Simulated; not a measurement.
This script makes vertical energies of changing the electron count of CH5ClNSbSi, SMILES [NH2][Sb]1[CH2][SiH]1Cl with the program, Python API.

`run_ip.py`:
```python
import dft


def total_energy(molecule, charge=0, unpaired=0):
    calc = molecule.calculation().basis(gaussian="def2-TZVP").functional("pbe0", dispersion="d4")
    if charge:
        calc = calc.charge(charge)
    if unpaired:
        calc = calc.spin("collinear", total=unpaired)
    return calc.run(threads=1, pin="off").report["free_energy_ev"]

geometry_ang = [
    ("N", (-1.7604, 0.7764, -0.0976)),
    ("Sb", (-0.114, 1.1422, 1.0691)),
    ("C", (0.4788, -0.9008, 0.846)),
    ("Si", (1.4492, -0.117, -0.5843)),
    ("Cl", (0.4432, -0.6319, -2.4061)),
    ("H", (-2.5971, 1.3382, 0.3566)),
    ("H", (-1.6155, 1.3108, -1.014)),
    ("H", (1.2505, -1.2308, 1.641)),
    ("H", (-0.2928, -1.5879, 0.6125)),
    ("H", (2.8411, -0.1503, -0.4202)),
]
mol = dft.Crystal.molecule()
for symbol, xyz in geometry_ang:
    mol = mol.atom(symbol, xyz)

parent = total_energy(mol, 0, 0)
cation = total_energy(mol, 1, 1)
print(f"E(N)   = {parent:.5f} eV")
print(f"E(N-1) = {cation:.5f} eV  (1 unpaired)")
print(f"vertical ionisation energy {cation - parent:.3f} eV")
```

What does it cost to change the electron count at this fixed geometry?

At this unrelaxed geometry removing an electron costs 8.00 eV.

What the script printed:

Running `python run_ip.py` prints:
```text
E(N)   = -29538.46926 eV
E(N-1) = -29530.46909 eV  (1 unpaired)
vertical ionisation energy 8.000 eV
```

Total energies depend on the basis set; only differences at equal settings carry meaning. The geometry is a force-field or estimated start, not a minimum of this method, and the basis set is short of its limit. All parts are taken at fixed geometry, without zero-point energy. At an unrelaxed start these energies can be a whole eV from those at the minimum, and a small affinity can change sign. def2 sets replace the cores of elements past krypton by effective core potentials. Wall time of the script: 55 s on 1 thread of Arm Neoverse V1, on a shared host, peak memory 0.87 GiB.

(Lines on the test bed's own set-up are left out of the output.)
